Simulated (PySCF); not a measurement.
# MoSe₄ (-2): NMR shieldings, spin-spin couplings, relativistic core levels

What do calculations give for the NMR shieldings, spin-spin couplings, relativistic core levels of MoSe₄ (-2) (`[Se]=[Mo](=[Se])([Se-])[Se-]`)?

Programs: PySCF 2.14.0, with routines of our own; each step states its level. All values are computed. Atoms count from 0.

### Step 1. The starting structure

5 atoms, charge -2, multiplicity 1; geometry from: GFN2-xTB.

### Step 2. Optimising the geometry at PBE0-D3(BJ)/def2-SVP

The job: settings as JSON, then the geometry in Å.

```
{"job": {"xc": "PBE0", "basis": "def2-SVP", "d3": "d3bj", "grid": 1, "maxiter": 30, "shake": 0.01, "kind": "geom"}, "charge": -2, "multiplicity": 1}
Se     0.097030    -0.015800     2.302460
Mo    -0.003990    -0.003760    -0.006200
Se    -0.349890     2.145630    -0.777910
Se    -1.697600    -1.340950    -0.712790
Se     1.988030    -0.819090    -0.843450
```

Started as:

```console
OMP_NUM_THREADS=1 python heavy_run.py task.json out
```

One launch serves the whole session: the jobs run in the order shown.

The program printed:

```text
step   0  E = -9672.33639898  max force = 0.016029
step   1  E = -9672.33773523  max force = 0.004430
step   2  E = -9672.33779380  max force = 0.001417
step   3  E = -9672.33774659  max force = 0.001655
step   4  E = -9672.33774313  max force = 0.000747
step   5  E = -9672.33775839  max force = 0.000468
step   6  E = -9672.33777311  max force = 0.000293
step   7  E = -9672.33777330  max force = 0.000294
optimisation converged
```

Wall time 3.2 min (1 thread of Arm Neoverse V1, shared host); peak memory 0.94 GiB.

Step by step: (the energy doesn't fall at every step)

```
step  energy from step 0 (eV)  largest force component (eV/Å)
   0                   0.0000                          0.8242
   1                  -0.0364                          0.2278
   2                  -0.0380                          0.0729
   3                  -0.0367                          0.0851
   4                  -0.0366                          0.0384
   5                  -0.0370                          0.0241
   6                  -0.0374                          0.0151
   7                  -0.0374                          0.0151
```

Close pairs (by a distance rule), those that changed most:

```
   bond  before (Å)  after (Å)  change (Å)
Mo1–Se3       2.271      2.321      +0.051
Mo1–Se2       2.310      2.325      +0.016
Mo1–Se4       2.310      2.325      +0.016
Se0–Mo1       2.311      2.324      +0.013
```

The end geometry stands in the next job.

```
                         at the end point                value
  point group (found at 0.08 Å tolerance)                   Td
rotational constants (GHz, main isotopes)  0.442, 0.439, 0.436
```

### Step 3. NMR shieldings: PBE/pcJ-1 Mo:dyall-v2z Se:dyall-v2z, spin–orbit

The job: settings as JSON, then the geometry in Å.

```
{"job": {"kind": "hnmr", "xc": "PBE", "basis": {"default": "pcJ-1", "Mo": "dyall-v2z", "Se": "dyall-v2z"}, "rel": "so"}, "charge": -2, "multiplicity": 1}
Se     0.027955     0.005396     2.257019
Mo    -0.028764    -0.002962    -0.066570
Se    -0.597089     2.119027    -0.829460
Se    -1.616849    -1.527980    -0.801640
Se     2.057765    -0.626748    -0.881054
```

With the program's defaults for keys left out, this is: PBE/pcJ-1 Mo:dyall-v2z Se:dyall-v2z GIAO NMR shielding, X2C with spin-orbit coupling, screened-nuclear two-electron part, Gaussian nuclei, gas phase.

The program printed:

```text
spin-free SCF
coarse grid: 37504 points
cycle   1  E = -13764.5078344978  dE =  1.709e+00  |g| = 2.815e+00  |ddm| = 2.610e+00
cycle   2  E = -13740.5189992021  dE =  2.399e+01  |g| = 1.231e+01  |ddm| = 2.153e+01
cycle   3  E = -13755.2566610308  dE = -1.474e+01  |g| = 7.397e+00  |ddm| = 1.481e+01
cycle   4  E = -13757.8480819736  dE = -2.591e+00  |g| = 5.865e+00  |ddm| = 5.265e+00
cycle   5  E = -13760.2233001308  dE = -2.375e+00  |g| = 5.080e+00  |ddm| = 4.917e+00
cycle   6  E = -13765.5244246477  dE = -5.301e+00  |g| = 2.544e+00  |ddm| = 3.959e+00
cycle   7  E = -13765.5893792964  dE = -6.495e-02  |g| = 2.502e+00  |ddm| = 1.768e+00
cycle   8  E = -13765.1451935651  dE =  4.442e-01  |g| = 2.834e+00  |ddm| = 2.031e+00
cycle   9  E = -13765.7474359250  dE = -6.022e-01  |g| = 2.388e+00  |ddm| = 1.304e+00
cycle  10  E = -13763.7333878145  dE =  2.014e+00  |g| = 3.054e+00  |ddm| = 5.459e+00
cycle  11  E = -13764.7148200732  dE = -9.814e-01  |g| = 3.243e+00  |ddm| = 6.199e+00
cycle  12  E = -13764.3527575493  dE =  3.621e-01  |g| = 3.358e+00  |ddm| = 9.637e-01
cycle  13  E = -13765.4994170087  dE = -1.147e+00  |g| = 2.447e+00  |ddm| = 1.828e+00
cycle  14  E = -13766.3833718929  dE = -8.840e-01  |g| = 1.449e+00  |ddm| = 1.460e+00
cycle  15  E = -13766.2280566959  dE =  1.553e-01  |g| = 1.698e+00  |ddm| = 9.787e-01
cycle  16  E = -13766.5894142839  dE = -3.614e-01  |g| = 1.025e+00  |ddm| = 8.258e-01
cycle  17  E = -13766.5546023263  dE =  3.481e-02  |g| = 1.096e+00  |ddm| = 6.771e-01
cycle  18  E = -13766.5735533751  dE = -1.895e-02  |g| = 1.004e+00  |ddm| = 6.935e-01
cycle  19  E = -13766.7734832604  dE = -1.999e-01  |g| = 3.410e-01  |ddm| = 1.013e+00
cycle  20  E = -13766.7967551072  dE = -2.327e-02  |g| = 8.696e-02  |ddm| = 3.057e-01
cycle  21  E = -13766.7991313817  dE = -2.376e-03  |g| = 2.890e-02  |ddm| = 1.239e-01
cycle  22  E = -13766.7993118732  dE = -1.805e-04  |g| = 6.510e-03  |ddm| = 1.992e-02
cycle  23  E = -13766.7993233341  dE = -1.146e-05  |g| = 1.082e-03  |ddm| = 7.658e-03
cycle  24  E = -13766.7993235975  dE = -2.635e-07  |g| = 3.888e-04  |ddm| = 1.295e-03
final grid: 66704 points
cycle  25  E = -13766.8000542040  dE = -2.960e-06  |g| = 4.246e-03  |ddm| = 2.193e-03
cycle  26  E = -13766.8000509324  dE =  3.272e-06  |g| = 3.067e-03  |ddm| = 5.254e-03
cycle  27  E = -13766.8000319502  dE =  1.898e-05  |g| = 8.085e-03  |ddm| = 1.440e-02
cycle  28  E = -13766.8000519209  dE = -1.997e-05  |g| = 3.465e-03  |ddm| = 9.836e-03
cycle  29  E = -13766.8000543203  dE = -2.399e-06  |g| = 6.703e-04  |ddm| = 2.844e-03
cycle  30  E = -13766.8000544184  dE = -9.817e-08  |g| = 2.658e-05  |ddm| = 6.239e-04
cycle  31  E = -13766.8000544185  dE = -9.095e-11  |g| = 6.978e-06  |ddm| = 2.612e-05
converged SCF energy = -13766.8000544185
two-component SCF
cycle   1  E = -13766.3615135516  dE = -1.377e+04  |FDS-SDF| = 6.212e+01
cycle   2  E = -13767.3218059224  dE = -9.603e-01  |FDS-SDF| = 2.688e-02
cycle   3  E = -13767.3213933625  dE =  4.126e-04  |FDS-SDF| = 4.713e-02
cycle   4  E = -13767.3205739101  dE =  8.195e-04  |FDS-SDF| = 7.790e-02
cycle   5  E = -13767.3218123508  dE = -1.238e-03  |FDS-SDF| = 5.129e-03
cycle   6  E = -13767.3218152691  dE = -2.918e-06  |FDS-SDF| = 1.060e-03
cycle   7  E = -13767.3218152744  dE = -5.304e-09  |FDS-SDF| = 8.202e-04
cycle   8  E = -13767.3218155148  dE = -2.403e-07  |FDS-SDF| = 2.374e-04
cycle   9  E = -13767.3218155282  dE = -1.347e-08  |FDS-SDF| = 1.313e-05
converged, E = -13767.3218155282

Field gradients (au) and densities at the nuclei (bohr^-3)
atom        Vxx        Vyy        Vzz        centre      nuclear mean
  0 Se    -0.2881    -0.3098     0.5979      36633.821      36585.431
  1 Mo     0.0019     0.0348    -0.0366      89476.306      88054.482
  2 Se    -0.2859    -0.3054     0.5913      36633.817      36585.427
  3 Se    -0.2790    -0.3044     0.5834      36633.823      36585.433
  4 Se    -0.2870    -0.3050     0.5920      36633.818      36585.428
without picture change
  0 Se                           0.6111                     58408.928
  1 Mo                          -0.0383                    173544.163
  2 Se                           0.6043                     58408.922
  3 Se                           0.5961                     58408.930
  4 Se                           0.6050                     58408.924

Core orbital energies (eV)
atom   shell        mean    spread
  0 Se 1s       -12479.874   0.000
  0 Se 2s        -1594.920   0.000
  0 Se 3s         -202.761   0.000
  0 Se 2p1/2     -1429.422   0.000
  0 Se 2p3/2     -1388.108   0.008
  0 Se 3p1/2      -146.246   0.000
  0 Se 3p3/2      -140.403   0.046
  0 Se 3d3/2       -43.086   0.060
  0 Se 3d5/2       -42.225   0.081
  1 Mo 1s       -19785.653   0.000
  1 Mo 2s        -2789.220   0.000
  1 Mo 3s         -469.372   0.000
  1 Mo 4s          -57.485   0.000
  1 Mo 2p1/2     -2564.863   0.000
  1 Mo 2p3/2     -2459.133   0.000
  1 Mo 3p1/2      -384.161   0.000
  1 Mo 3p3/2      -366.673   0.001
  1 Mo 4p1/2       -33.332   0.000
  1 Mo 4p3/2       -30.855   0.003
  1 Mo 3d3/2      -216.186   0.001
  1 Mo 3d5/2      -212.950   0.010
  2 Se 1s       -12479.871   0.000
  2 Se 2s        -1594.917   0.000
  2 Se 3s         -202.757   0.000
  2 Se 2p1/2     -1429.419   0.000
  2 Se 2p3/2     -1388.105   0.008
  2 Se 3p1/2      -146.242   0.000
  2 Se 3p3/2      -140.400   0.046
  2 Se 3d3/2       -43.082   0.060
  2 Se 3d5/2       -42.222   0.080
  3 Se 1s       -12479.881   0.000
  3 Se 2s        -1594.927   0.000
  3 Se 3s         -202.768   0.000
  3 Se 2p1/2     -1429.429   0.000
  3 Se 2p3/2     -1388.115   0.008
  3 Se 3p1/2      -146.253   0.000
  3 Se 3p3/2      -140.411   0.046
  3 Se 3d3/2       -43.094   0.060
  3 Se 3d5/2       -42.233   0.082
  4 Se 1s       -12479.872   0.000
  4 Se 2s        -1594.917   0.000
  4 Se 3s         -202.758   0.000
  4 Se 2p1/2     -1429.420   0.000
  4 Se 2p3/2     -1388.106   0.008
  4 Se 3p1/2      -146.243   0.000
  4 Se 3p3/2      -140.401   0.046
  4 Se 3d3/2       -43.083   0.060
  4 Se 3d5/2       -42.223   0.081

Shielding tensors (ppm)
atom      isotropic    diamagn.    paramagn.     s11        s22        s33       span
  0 Se      565.18     2882.34    -2317.16     312.75     341.79    1040.99     728.24
  1 Mo    -3150.26     3777.67    -6927.92   -3163.45   -3152.56   -3134.76      28.68
  2 Se      562.81     2882.27    -2319.46     313.30     328.52    1046.61     733.31
  3 Se      564.41     2882.31    -2317.90     310.18     342.68    1040.36     730.17
  4 Se      563.29     2882.29    -2319.00     315.80     328.83    1045.23     729.43
```

Wall time 4.9 min (1 thread of Arm Neoverse V1, shared host); peak memory 2.1 GiB.

From this job:

```
                       quantity       value
energy from spin-orbit coupling  -0.5218 Eh
```

### Step 4. Spin-spin couplings: PBE/pcJ-1 Mo:dyall-v2z Se:dyall-v2z, spin–orbit

The job: settings as JSON, then the geometry in Å.

```
{"job": {"kind": "hj", "xc": "PBE", "basis": {"default": "pcJ-1", "Mo": "dyall-v2z", "Se": "dyall-v2z"}, "rel": "so", "atoms": [1, 0]}, "charge": -2, "multiplicity": 1}
Se     0.027955     0.005396     2.257019
Mo    -0.028764    -0.002962    -0.066570
Se    -0.597089     2.119027    -0.829460
Se    -1.616849    -1.527980    -0.801640
Se     2.057765    -0.626748    -0.881054
```

Method: PBE/pcJ-1 Mo:dyall-v2z Se:dyall-v2z indirect spin-spin coupling, X2C with spin-orbit coupling, screened-nuclear two-electron part, Gaussian nuclei, gas phase.

The program printed:

```text
spin-free SCF
coarse grid: 37504 points
cycle   1  E = -13764.5078344978  dE =  1.709e+00  |g| = 2.815e+00  |ddm| = 2.610e+00
cycle   2  E = -13740.5189992021  dE =  2.399e+01  |g| = 1.231e+01  |ddm| = 2.153e+01
cycle   3  E = -13755.2566610308  dE = -1.474e+01  |g| = 7.397e+00  |ddm| = 1.481e+01
cycle   4  E = -13757.8480819736  dE = -2.591e+00  |g| = 5.865e+00  |ddm| = 5.265e+00
cycle   5  E = -13760.2233001308  dE = -2.375e+00  |g| = 5.080e+00  |ddm| = 4.917e+00
cycle   6  E = -13765.5244246477  dE = -5.301e+00  |g| = 2.544e+00  |ddm| = 3.959e+00
cycle   7  E = -13765.5893792964  dE = -6.495e-02  |g| = 2.502e+00  |ddm| = 1.768e+00
cycle   8  E = -13765.1451935651  dE =  4.442e-01  |g| = 2.834e+00  |ddm| = 2.031e+00
cycle   9  E = -13765.7474359250  dE = -6.022e-01  |g| = 2.388e+00  |ddm| = 1.304e+00
cycle  10  E = -13763.7333878145  dE =  2.014e+00  |g| = 3.054e+00  |ddm| = 5.459e+00
cycle  11  E = -13764.7148200732  dE = -9.814e-01  |g| = 3.243e+00  |ddm| = 6.199e+00
cycle  12  E = -13764.3527575493  dE =  3.621e-01  |g| = 3.358e+00  |ddm| = 9.637e-01
cycle  13  E = -13765.4994170087  dE = -1.147e+00  |g| = 2.447e+00  |ddm| = 1.828e+00
cycle  14  E = -13766.3833718929  dE = -8.840e-01  |g| = 1.449e+00  |ddm| = 1.460e+00
cycle  15  E = -13766.2280566959  dE =  1.553e-01  |g| = 1.698e+00  |ddm| = 9.787e-01
cycle  16  E = -13766.5894142839  dE = -3.614e-01  |g| = 1.025e+00  |ddm| = 8.258e-01
cycle  17  E = -13766.5546023263  dE =  3.481e-02  |g| = 1.096e+00  |ddm| = 6.771e-01
cycle  18  E = -13766.5735533751  dE = -1.895e-02  |g| = 1.004e+00  |ddm| = 6.935e-01
cycle  19  E = -13766.7734832604  dE = -1.999e-01  |g| = 3.410e-01  |ddm| = 1.013e+00
cycle  20  E = -13766.7967551072  dE = -2.327e-02  |g| = 8.696e-02  |ddm| = 3.057e-01
cycle  21  E = -13766.7991313817  dE = -2.376e-03  |g| = 2.890e-02  |ddm| = 1.239e-01
cycle  22  E = -13766.7993118732  dE = -1.805e-04  |g| = 6.510e-03  |ddm| = 1.992e-02
cycle  23  E = -13766.7993233341  dE = -1.146e-05  |g| = 1.082e-03  |ddm| = 7.658e-03
cycle  24  E = -13766.7993235975  dE = -2.635e-07  |g| = 3.888e-04  |ddm| = 1.295e-03
final grid: 66704 points
cycle  25  E = -13766.8000542040  dE = -2.960e-06  |g| = 4.246e-03  |ddm| = 2.193e-03
cycle  26  E = -13766.8000509324  dE =  3.272e-06  |g| = 3.067e-03  |ddm| = 5.254e-03
cycle  27  E = -13766.8000319502  dE =  1.898e-05  |g| = 8.085e-03  |ddm| = 1.440e-02
cycle  28  E = -13766.8000519209  dE = -1.997e-05  |g| = 3.465e-03  |ddm| = 9.836e-03
cycle  29  E = -13766.8000543203  dE = -2.399e-06  |g| = 6.703e-04  |ddm| = 2.844e-03
cycle  30  E = -13766.8000544184  dE = -9.817e-08  |g| = 2.658e-05  |ddm| = 6.239e-04
cycle  31  E = -13766.8000544185  dE = -9.095e-11  |g| = 6.978e-06  |ddm| = 2.612e-05
converged SCF energy = -13766.8000544185
two-component SCF
cycle   1  E = -13766.3615135516  dE = -1.377e+04  |FDS-SDF| = 6.212e+01
cycle   2  E = -13767.3218059224  dE = -9.603e-01  |FDS-SDF| = 2.688e-02
cycle   3  E = -13767.3213933625  dE =  4.126e-04  |FDS-SDF| = 4.713e-02
cycle   4  E = -13767.3205739101  dE =  8.195e-04  |FDS-SDF| = 7.790e-02
cycle   5  E = -13767.3218123508  dE = -1.238e-03  |FDS-SDF| = 5.129e-03
cycle   6  E = -13767.3218152691  dE = -2.918e-06  |FDS-SDF| = 1.060e-03
cycle   7  E = -13767.3218152744  dE = -5.304e-09  |FDS-SDF| = 8.202e-04
cycle   8  E = -13767.3218155148  dE = -2.403e-07  |FDS-SDF| = 2.374e-04
cycle   9  E = -13767.3218155282  dE = -1.347e-08  |FDS-SDF| = 1.313e-05
converged, E = -13767.3218155282

Indirect spin-spin couplings
  i        j     bonds      J/Hz   K/1e19 T2/J   anisotropy/Hz
  1  95Mo   0  77Se   1       16.29     -108.10      -417.3
  1  95Mo   2  77Se   1       16.61     -110.24      -416.4
  1  95Mo   3  77Se   1       15.05      -99.92      -417.6
  1  95Mo   4  77Se   1       16.49     -109.47      -416.6
  0  77Se   2  77Se   2       72.32      164.05       160.9
  0  77Se   3  77Se   2       75.10      170.34       159.7
  0  77Se   4  77Se   2       72.60      164.68       161.0
```

Wall time 4.4 min (1 thread of Arm Neoverse V1, shared host); peak memory 2 GiB.

From this job:

```
                       quantity       value
energy from spin-orbit coupling  -0.5218 Eh
```

(Part 1 of 2 ends here.)
